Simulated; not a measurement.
# CoGe: magnetic order and moments, part 4 of 4

Aim, for CoGe: find which magnetic order is lowest.

DFT PBEsol, scalar-relativistic, plane waves, PAW. Earlier steps stand in the parts before.

### 8 Magnetic start: small parallel starting moments

The input, input.yaml:

```yaml
crystal:
  lattice:
    - [1.4418352157, 1.4418352157, 3.4155250292]
    - [1.4418352157, 3.4155250292, 1.4418352157]
    - [3.4155250292, 1.4418352157, 1.4418352157]
  atoms:
    - { symbol: Co, position: [0.0, 0.0, 0.0], spin: 0.5 }
    - { symbol: Ge, position: [0.5, 0.5, 0.5] }
basis:
  ecutwfc: 420
kpoints:
  mp_grid: { grid: [18, 18, 18] }
hamiltonian:
  xc: pbesol
scf:
  occupations: { method: gaussian, width: 0.1 }
  lower_state_search: "off"
output:
  forces: true
  stress: true
  eigenvalues: true
  populations: true
  write_density: true
  write_potential: true
  elf: true
  volumetric_format: npy
magnetization:
  spin_polarized: true
```

On the command line:

```
> dft run input.yaml --threads 1 --pin off --max-ram 2560MiB --backend cpu --events-out ev --progress --plain --runs-dir out
```

The log of the run:

```text
Warning: RAYON_NUM_THREADS=1 ignored (pool sized by the plan → 1); use --threads N
basis.fft_grid_basis auto: the FFT boxes are laid along the combinations [[1, -1, 0], [0, 1, 0], [0, -1, 1]] of the cell's own vectors, 2.791, 3.978 and 2.791 Å long. The dense box has 20×27×20 points. Along the cell's own vectors, as sized, it would have 27×27×27, 1.82 times as many. Of the 12 symmetry operations that the crystal satisfies within crystal.symmetry.tolerance (time reversal apart; of a slab, those that keep its plane) the dense box along the cell's own vectors carries 12, and the one as laid loses 8 of those. basis.fft_grid_basis: typed keeps the cell's own vectors: state it where this run's energies or levels are differenced outside the engine with another run's, or held beside a run that keeps those vectors. Those combinations have planes normal to reciprocal vector 3, as the cell's own vectors have. Each planar average written beside output.write_density, output.write_potential has a row for each plane of the box: 20. The volumetric files lie along those combinations, not along the cell's own vectors: a cube or XSF file states them, and fields.json those of NumPy files.
Engine: dft, x86_64-unknown-linux-gnu
Pseudopotentials: kind: paw
Pseudopotential: Co, paw, valence charge 17, recommended cutoff 420 eV (normal), Co.paw
Pseudopotential: Ge, paw, valence charge 14, recommended cutoff 420 eV (normal), Ge.paw
Functional definition: PBEsol
  exchange = pbesol_x
  correlation = pbesol_c
Crystal: 2 atoms, lattice volume = 24.538 Å³
Basis set: ecut = 420 eV, 499 PW (Γ), FFT grids on a1−a2, a2, −a2+a3, exchange–correlation on 40×54×40 points (8 copies of the dense FFT grid, shifted against one another)
Bands: 20, of which v1, the nominal top of the filled ones, is band 16 counted from 1 (15 counted from 0)
Symmetry: 12 space group operations
Space group: R-3m (ITA 166), of the structure as read, at distance tolerance 2.9e-5 Å
Magnetic group: BNS 166.97 (UNI 1327), of the structure as read, at distance tolerance 2.9e-5 Å
k-points: 580 of 5832
Non-local potential: Co, projectors of the file, l = 0: 3, l = 1: 2, l = 2: 3, l = 3: 1
Non-local potential: Ge, projectors of the file, l = 0: 2, l = 1: 2, l = 2: 3, l = 3: 1
PAW form: soft (Blöchl's): semilocal exchange-correlation on the pseudo side does not see the compensation charge
PAW frozen core: Co, regenerated for the run's functional, and the local potential with it (the file was generated under x = pbe(κ = 0.804, μ = 0.2195149727645171), c = pbe(β = 0.06672455060314922))
PAW frozen core: Ge, regenerated for the run's functional, and the local potential with it (the file was generated under x = pbe(κ = 0.804, μ = 0.2195149727645171), c = pbe(β = 0.06672455060314922))
PAW one-centre angular grid: Co, 590 points (default); XC on 64 Gauss nodes
PAW one-centre angular grid: Ge, 590 points (default); XC on 64 Gauss nodes
Initial density: superposition of atomic densities (chi_scale 0.1, normalization cell)
Starting moments: Σ|m| = 0.5 μB on 1 of 2 sites
Initial wavefunctions: pseudopotential atomic-orbital guess
Functional: x = pbesol(κ = 0.804, μ = 0.12345679012345678), c = pbesol(β = 0.046)
SCF iter   1: F=—  HF=-9347.348791 eV  |F-HF|=—  |Δ(HF+E_count)|=         —  Δρ=9.34e-2 (↑4.50e-2 ↓9.34e-2)  dr2=5.12e0  dr2_m=1.66e-1  M=0.130 μB ∫|m|=0.193 μB  β_m=0.30  ethr=3.10e-3  ⟨swp⟩=4.5  Hψ=89802  notcnv=0
preconditioner: auto → none  [metal: Δε(μ)=0.005 eV  Ē_g=17.727 eV  σ=0.100 eV  W_gap=0.03  n_scr=8 (ndim 8)  ℏωp=36.0 eV  f_vac=0.000  D(μ)=0.80/eV (n_scr^D=2)  sad-step TF]
SCF iter   2: F=—  HF=-9346.873482 eV  |F-HF|=—  |Δ(HF+E_count)|=   4.75e-1  Δρ=4.06e-2 (↑4.06e-2 ↓2.79e-2)  dr2=5.43e-1  dr2_m=2.74e-2  M=0.230 μB ∫|m|=0.282 μB  β_m=0.30  ethr=3.10e-3  ⟨swp⟩=2.0  Hψ=42691  notcnv=0  defer=292
SCF iter   3: F=—  HF=-9346.688315 eV  |F-HF|=—  |Δ(HF+E_count)|=   1.85e-1  Δρ=1.91e-2 (↑1.91e-2 ↓1.38e-2)  dr2=1.19e-1  dr2_m=1.48e-2  M=0.227 μB ∫|m|=0.278 μB  β_m=0.30  ethr=1.75e-3  ⟨swp⟩=2.1  Hψ=38768  notcnv=0  defer=254
SCF iter   4: F=—  HF=-9346.648133 eV  |F-HF|=—  |Δ(HF+E_count)|=   4.02e-2  Δρ=8.00e-3 (↑8.00e-3 ↓5.86e-3)  dr2=1.20e-2  dr2_m=5.45e-3  M=0.243 μB ∫|m|=0.290 μB  β_m=1.00  ethr=3.84e-4  ⟨swp⟩=2.3  Hψ=40759  notcnv=0  defer=253
SCF iter   5: F=—  HF=-9346.650532 eV  |F-HF|=—  |Δ(HF+E_count)|=   2.40e-3  Δρ=2.35e-3 (↑2.35e-3 ↓1.04e-3)  dr2=1.02e-3  dr2_m=2.75e-4  M=0.228 μB ∫|m|=0.282 μB  β_m=0.30  ethr=3.87e-5  ⟨swp⟩=2.1  Hψ=37966  notcnv=0  defer=243
SCF iter   6: F=—  HF=-9346.650727 eV  |F-HF|=—  |Δ(HF+E_count)|=   1.95e-4  Δρ=1.97e-3 (↑1.97e-3 ↓6.57e-4)  dr2=6.52e-4  dr2_m=2.95e-4  M=0.226 μB ∫|m|=0.279 μB  β_m=0.30  ethr=3.29e-6  ⟨swp⟩=2.3  Hψ=31453  notcnv=0  defer=242
Mixer restart at iter 6: flushing history
spin-set hold released at iteration 6 (site moments contracting): the magnetisation degrees of freedom join the quasi-Newton model from the next iteration; the mixer history was flushed
SCF iter   7: F=—  HF=-9346.650892 eV  |F-HF|=—  |Δ(HF+E_count)|=   1.65e-4  Δρ=2.61e-3 (↑6.59e-4 ↓2.61e-3)  dr2=7.98e-4  dr2_m=5.23e-4  M=0.220 μB ∫|m|=0.271 μB  β_m=0.43  ethr=2.10e-6  ⟨swp⟩=2.0  Hψ=27675  notcnv=0  defer=242
SCF iter   8: F=—  HF=-9346.651731 eV  |F-HF|=—  |Δ(HF+E_count)|=   8.39e-4  Δρ=3.99e-3 (↑3.99e-3 ↓2.61e-3)  dr2=8.11e-3  dr2_m=1.34e-4  M=0.224 μB ∫|m|=0.272 μB  β_m=0.05  ethr=2.10e-6  ⟨swp⟩=2.0  Hψ=41979  notcnv=0  defer=237  recentre
SCF iter   9: F=—  HF=-9346.650855 eV  |F-HF|=—  |Δ(HF+E_count)|=   8.75e-4  Δρ=1.37e-3 (↑1.31e-3 ↓1.37e-3)  dr2=2.35e-5  dr2_m=3.85e-4  M=0.220 μB ∫|m|=0.270 μB  β_m=0.11  ethr=2.10e-6  ⟨swp⟩=2.1  Hψ=42021  notcnv=0  defer=210
SCF iter  10: F=—  HF=-9346.651055 eV  |F-HF|=—  |Δ(HF+E_count)|=   2.00e-4  Δρ=1.13e-3 (↑1.13e-3 ↓1.02e-3)  dr2=1.05e-5  dr2_m=2.55e-4  M=0.211 μB ∫|m|=0.258 μB  β_m=0.25  ethr=7.58e-8  ⟨swp⟩=2.0  Hψ=42463  notcnv=0  defer=179
SCF iter  11: F=—  HF=-9346.651206 eV  |F-HF|=—  |Δ(HF+E_count)|=   1.52e-4  Δρ=5.51e-4 (↑4.57e-4 ↓5.51e-4)  dr2=1.51e-5  dr2_m=4.96e-5  M=0.192 μB ∫|m|=0.231 μB  β_m=0.63  ethr=3.38e-8  ⟨swp⟩=2.6  Hψ=41970  notcnv=0  defer=179
SCF iter  12: F=—  HF=-9346.651225 eV  |F-HF|=—  |Δ(HF+E_count)|=   1.83e-5  Δρ=3.11e-4 (↑3.11e-4 ↓2.26e-4)  dr2=4.32e-6  dr2_m=1.52e-5  M=0.186 μB ∫|m|=0.223 μB  β_m=0.81  ethr=3.38e-8  ⟨swp⟩=2.0  Hψ=39993  notcnv=0  defer=172
SCF iter  13: F=—  HF=-9346.651240 eV  |F-HF|=—  |Δ(HF+E_count)|=   1.48e-5  Δρ=1.36e-4 (↑1.36e-4 ↓8.94e-5)  dr2=3.92e-6  dr2_m=1.69e-6  M=0.179 μB ∫|m|=0.216 μB  β_m=0.79  ethr=1.39e-8  ⟨swp⟩=2.0  Hψ=40307  notcnv=0  defer=168
SCF iter  14: F=—  HF=-9346.651240 eV  |F-HF|=—  |Δ(HF+E_count)|=   1.87e-7  Δρ=7.81e-5 (↑2.54e-5 ↓7.81e-5)  dr2=1.05e-6  dr2_m=2.81e-7  M=0.176 μB ∫|m|=0.212 μB  β_m=0.71  ethr=1.26e-8  ⟨swp⟩=2.0  Hψ=35813  notcnv=0  defer=164
SCF iter  15: F=—  HF=-9346.651240 eV  |F-HF|=—  |Δ(HF+E_count)|=   1.08e-7  Δρ=3.21e-5 (↑1.29e-5 ↓3.21e-5)  dr2=3.59e-7  dr2_m=3.91e-8  M=0.175 μB ∫|m|=0.211 μB  β_m=0.73  ethr=3.38e-9  ⟨swp⟩=2.0  Hψ=33297  notcnv=0  defer=163
iter 16 did not close the SCF: its close was put off for a magnetic moment that had not settled (scf_convergence_deferred on its scf_iter line)
SCF iter  16: F=-9346.651240 eV  HF=-9346.651240 eV  |F-HF|=6.64e-9  |Δ(HF+E_count)|=   2.02e-8  Δρ=4.62e-6 (↑4.62e-6 ↓2.91e-6)  dr2=8.01e-9  dr2_m=3.49e-10  M=0.175 μB ∫|m|=0.210 μB  β_m=0.74  ethr=3.23e-10  ⟨swp⟩=6.7  Hψ=133569  notcnv=0
SCF iter  17: F=-9346.651240 eV  HF=-9346.651240 eV  |F-HF|=6.48e-10  |Δ(HF+E_count)|=  1.80e-10  Δρ=1.22e-6 (↑1.14e-6 ↓1.22e-6)  dr2=6.66e-10  dr2_m=1.95e-11  M=0.175 μB ∫|m|=0.210 μB  ethr=2.59e-11  ⟨swp⟩=5.0  Hψ=114122  notcnv=0
the search or the solves at the SCF's close seem to have found levels that the self-consistency loop had missed (the run counts 1). By its estimate they hold under 1e-12 electrons; where the run keeps them, the occupations were computed again with them
SCF 1 converged in 17 iterations: F = -9346.651240 eV  dr2 = 6.66e-10
SCF converged after 17 iterations
Magnetization: 0.1751 μB (15.5876 up, 15.4124 down)
Absolute magnetization: 0.2104 μB (∫|ρ↑−ρ↓|, with the PAW one-centre terms)
Spin contamination: 0.0028 ħ² per cell (⟨S²⟩ above its minimum at these occupations)
Per-site moments (μB) at R_I (Å): [(0.19174037635956998, 1.0022666017723731), (-0.005309737385956737, 1.0022666017723731)]
Free energy (F): -9346.651240 eV
Harris-Foulkes:  -9346.651240 eV  (|F-HF|=6.48e-10)
Internal energy: -9346.642904 eV  (E = F + TS)
E sigma→0 (E₀):  -9346.647072 eV
Entropy (-TS):   -0.008336 eV (-4.168 meV/atom)
Fermi energy:    17.228047 eV
--- Per-component energies (eV) ---
  E_band       = -294.859433
  E_kinetic    = 570.290649
  E_local      = -4868.988770  (includes V_loc(G=0)·N_el)
  E_nonlocal   = 881.513682
  E_hartree    = 2100.485614
  E_xc         = -234.379199
  E_vxc        = -271.484569  (∫ρ·V_xc dr)
  E_paw        = -3465.583417  (= ΣΔE_a)
  E_vpaw       = -807.163636  (= ΣTr[D̂ρ^β])
  E_aug_tail   = 0.000305  (compensation charges beyond the density's cutoff)
  E_ewald      = -4331.088124
  E_core_change = 1.106355  (= ΣΔE_core)
  E_smearing   = -0.008336  (= −TS)
  E_closure    = 0.000000  (closes the sum)
  Σ components = -9346.651240   (vs F -9346.651240, Δ=0.00e0)
--- Forces (eV/Å), atoms counted from 1 ---
  atom   1  Co    -0.00000000     0.00000000     0.00000000
  atom   2  Ge    -0.00000000    -0.00000000    -0.00000000
  max |Σ_I F_I| component: 6.73e-29 eV/Å
--- Stress (GPa, compression-positive) ---
        0.000497      -0.001774      -0.001774
       -0.001774       0.000497      -0.001774
       -0.001774      -0.001774       0.000497
  P = ⅓ Tr σ = 0.0005 GPa (0.005 kbar)
--- Band table (eV; the first three rows and the last of 1160) ---
  k-point 0 ↑: bands = ["-77.2818", "-40.8613", "-40.6394", "-40.6394", "-7.5591", "-7.5591", "-7.4674", "-7.3822", "-7.3822", "3.2916", "13.7632", "14.6575", "15.6693", "15.6693", "16.1726", "16.1726", "21.1264", "26.6908", "26.6908", "32.2830"]
  k-point 1 ↑: bands = ["-77.2816", "-40.8610", "-40.6417", "-40.6400", "-7.5601", "-7.5542", "-7.4640", "-7.3848", "-7.3827", "3.3752", "13.7739", "14.5775", "15.6632", "15.7027", "16.1495", "16.3084", "21.1735", "26.0298", "26.5229", "31.2278"]
  k-point 2 ↑: bands = ["-77.2808", "-40.8602", "-40.6484", "-40.6417", "-7.5637", "-7.5400", "-7.4537", "-7.3925", "-7.3841", "3.6259", "13.7677", "14.4698", "15.5848", "15.7965", "16.0864", "16.6638", "21.3257", "24.4784", "26.1093", "30.1607"]
  k-point 579 ↓: bands = ["-77.0569", "-40.7276", "-40.3777", "-40.3777", "-7.5579", "-7.5579", "-7.4592", "-7.3771", "-7.3771", "4.6865", "9.0842", "15.2535", "15.7137", "15.7137", "16.3398", "16.3398", "27.6277", "27.6277", "29.9208", "31.1288"]
--- Löwdin populations: 2 sites ---
  site symbol       q [e]    m [muB]
     0     Co     16.6016     0.1891
     1     Ge     14.2199    -0.0095
  spilling = 0.005757 (of n_electrons = 31.000000)
```

It took 47 s on 1 thread of Oxide Virtual Turin-like (Zen 5), shared host; peak memory 0.72 GiB.

Per atom:

```
atom  moment in the atom's sphere (μB)  Löwdin electrons
 Co1                              0.19             16.60
 Ge2                             -0.01             14.22
```

The Löwdin counts miss 0.18 of the 31 electrons, which the atomic orbitals do not span, so they are no charges.

The maps below are laid out on this run's own conventional cell (a, b, c = 2.791, 2.791, 10.911 Å).

Density in a lattice plane of the grid's cell (edges 2.79 and 10.91 Å, at 0.000 of the third edge), which holds Co and Ge.

Values in e/Å³, 12 rows by 6 columns:
```
 0.76  0.50  0.33  0.30  0.33  0.50
 0.21  0.27  0.47  0.70  0.48  0.27
 0.15  0.20  0.33  0.42  0.33  0.20
 0.19  0.24  0.54  0.99  0.53  0.25
 0.61  0.47  0.33  0.29  0.33  0.46
56.59  7.41  0.52  0.30  0.52  7.41
 0.61  0.46  0.33  0.29  0.33  0.47
 0.19  0.25  0.53  0.99  0.54  0.24
 0.15  0.20  0.33  0.42  0.33  0.20
 0.21  0.27  0.48  0.70  0.47  0.27
 0.76  0.50  0.33  0.30  0.33  0.50
56.91 10.42  0.62  0.26  0.62 10.42
```
Columns run along the first of these edges and rows up along the second, over one cell in 6 and 12 even steps from the bottom left corner. Atoms in the plane (fractional): Co at (0.00, 0.00), Ge at (1.00, 0.50).

ELF in the same plane.

Ten even steps from '0' (0.04) to '9' (0.98):
```
421312
223332
233333
123332
123332
111111
321112
442124
133332
003330
123333
442124
321112
111111
123332
123332
233333
223332
421312
961216
```
Columns run along the first of these edges and rows up along the second, over one cell in 6 and 20 even steps from the bottom left corner. Atoms in the plane (fractional): Co at (0.00, 0.00), Ge at (1.00, 0.50).

Both are smooth fields of the valence electrons: close to the nuclei they are not physical.

Spin density (up less down) in a lattice plane of the grid's cell (edges 2.79 and 10.91 Å, at 0.000 of the third edge), which holds Co and Ge.

Ten even steps from '0' (0.00 e/Å³) to '9' (0.83 e/Å³):
```
000000
000000
000000
000000
000000
000000
000000
000000
000000
000000
000000
000000
000000
000000
000000
000000
000000
000000
000000
920002
```
Columns run along the first of these edges and rows up along the second, over one cell in 6 and 20 even steps from the bottom left corner. Atoms in the plane (fractional): Co at (0.00, 0.00), Ge at (1.00, 0.50).

The highest ELF values outside the cores: 0.52 beside Ge, off the lines to its neighbours, 1.2 Å from Ge.

Result: -4673.3235 eV/atom at zero smearing, pressure 0.00 GPa and no gap on the mesh. Site moments in spheres: Co +0.19 μB; cell moment 0.18 μB.

### 9 Which state is lowest

All runs keep the base geometry. A propagation vector, in units of the reciprocal vectors, doubles the cell. Energies are extrapolated to zero smearing. The moments by site are integrated in spheres around the atoms, sized by the neighbour distance.

```
                                                              start                    ends  energy above the lowest (meV/atom)   site moments (μB)  gap on the mesh (eV)  pressure (GPa)  CPU time
                                                      ferromagnetic           ferromagnetic                                0.00            Co +0.19                 metal             0.0      60 s
                                    large parallel starting moments           ferromagnetic                                0.00            Co +0.19                 metal             0.0      79 s
                                    small parallel starting moments           ferromagnetic                                0.00            Co +0.19                 metal             0.0      47 s
antiferromagnetic, doubled cell, propagation vector (1/2, 1/2, 1/2)       antiferromagnetic                                0.39  Co +0.16, Co -0.16                 metal             0.0      77 s
                                                            no spin  non-magnetic (imposed)                                0.70                none                 metal            -0.1      19 s
    antiferromagnetic, doubled cell, propagation vector (0, 0, 1/2)            non-magnetic                                0.70      none over 0.05                 metal            -0.1   3.2 min
  antiferromagnetic, doubled cell, propagation vector (0, 1/2, 1/2)            non-magnetic                                0.70      none over 0.05                 metal            -0.1   4.9 min
```

### 10 Summary of results

This closing draws on all 4 parts.

| quantity | value |
| --- | --- |
| lowest state | ferromagnetic; moments Co +0.19 μB; metal |

Lowest: the ferromagnetic state (site moments Co +0.19 μB); the best antiferromagnetic state lies 0.39 meV/atom higher, too close to call on this mesh. Only these starts were tried, so a lower state is not ruled out. Some metallic runs here have no spin polarisation while others do; where cell and settings agree, the difference is what magnetism gains.
